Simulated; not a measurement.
# SiAs4: the cost of one run

Computed with an electronic-structure code (DFT PBE, scalar-relativistic, plane waves, PAW, unless a step's input says otherwise).

1 further run of the same task is left out (it didn't finish). Runs told in other sessions of the task aren't counted.

### 1 Starting point

Symmetry: I-43m, No. 217, cubic system. Conventional cell: a = 6.579 Å, b = 6.579 Å, c = 6.579 Å, α = 90.00°, β = 90.00°, γ = 90.00°. Si (site symmetry -43m) has 4 As at 1.96 Å in its first shell of neighbours. As (site symmetry 3m) has 1 Si at 1.96 Å in its first shell of neighbours.

As a file:

```cif
data_structure
_symmetry_space_group_name_H-M 'I-43m'
_symmetry_Int_Tables_number 217
_cell_length_a 6.5795
_cell_length_b 6.5795
_cell_length_c 6.5795
_cell_angle_alpha 90.000
_cell_angle_beta 90.000
_cell_angle_gamma 90.000
_cell_volume 284.82
loop_
_atom_site_label
_atom_site_type_symbol
_atom_site_symmetry_multiplicity
_atom_site_Wyckoff_symbol
_atom_site_fract_x
_atom_site_fract_y
_atom_site_fract_z
_atom_site_occupancy
Si1 Si 2 a 0.00000 0.00000 0.00000 1
As1 As 8 c 0.17200 0.17200 0.17200 1
```

A structure generator made this guess: species swapped into a database cell of SiF4 (I-43m, No. 217), with As on the F sites. Its size is a rough estimate.

### 2 The guess as it stands, on a coarse mesh

Input file input.yaml:

```yaml
crystal:
  lattice:
    - [-3.28972741, 3.28972741, 3.28972741]
    - [3.28972741, -3.28972741, 3.28972741]
    - [3.28972741, 3.28972741, -3.28972741]
  atoms:
    - { symbol: Si, position: [0.0, 0.0, 0.0] }
    - { symbol: As, position: [0.34400001, 0.34400001, 0.34400001] }
    - { symbol: As, position: [0.65599999, 0.0, 0.0] }
    - { symbol: As, position: [0.0, 0.0, 0.65599999] }
    - { symbol: As, position: [0.0, 0.65599999, 0.0] }
basis:
  ecutwfc: 420
kpoints:
  mp_grid: { grid: [4, 4, 4] }
hamiltonian:
  xc: pbe
scf:
  occupations: { method: gaussian, width: 0.1 }
  lower_state_search: "off"
output:
  forces: true
  stress: true
  eigenvalues: true
```

On the command line:

```bash
$ dft run input.yaml --threads 1 --pin off --max-ram 2560MiB --backend cpu --events-out ev --progress --plain --runs-dir out
```

What time and memory should one allow on 1 thread of Intel Xeon at 2.50GHz (Skylake/Cascade Lake), shared host?

About 7 s, with a peak of 0.36 GiB.
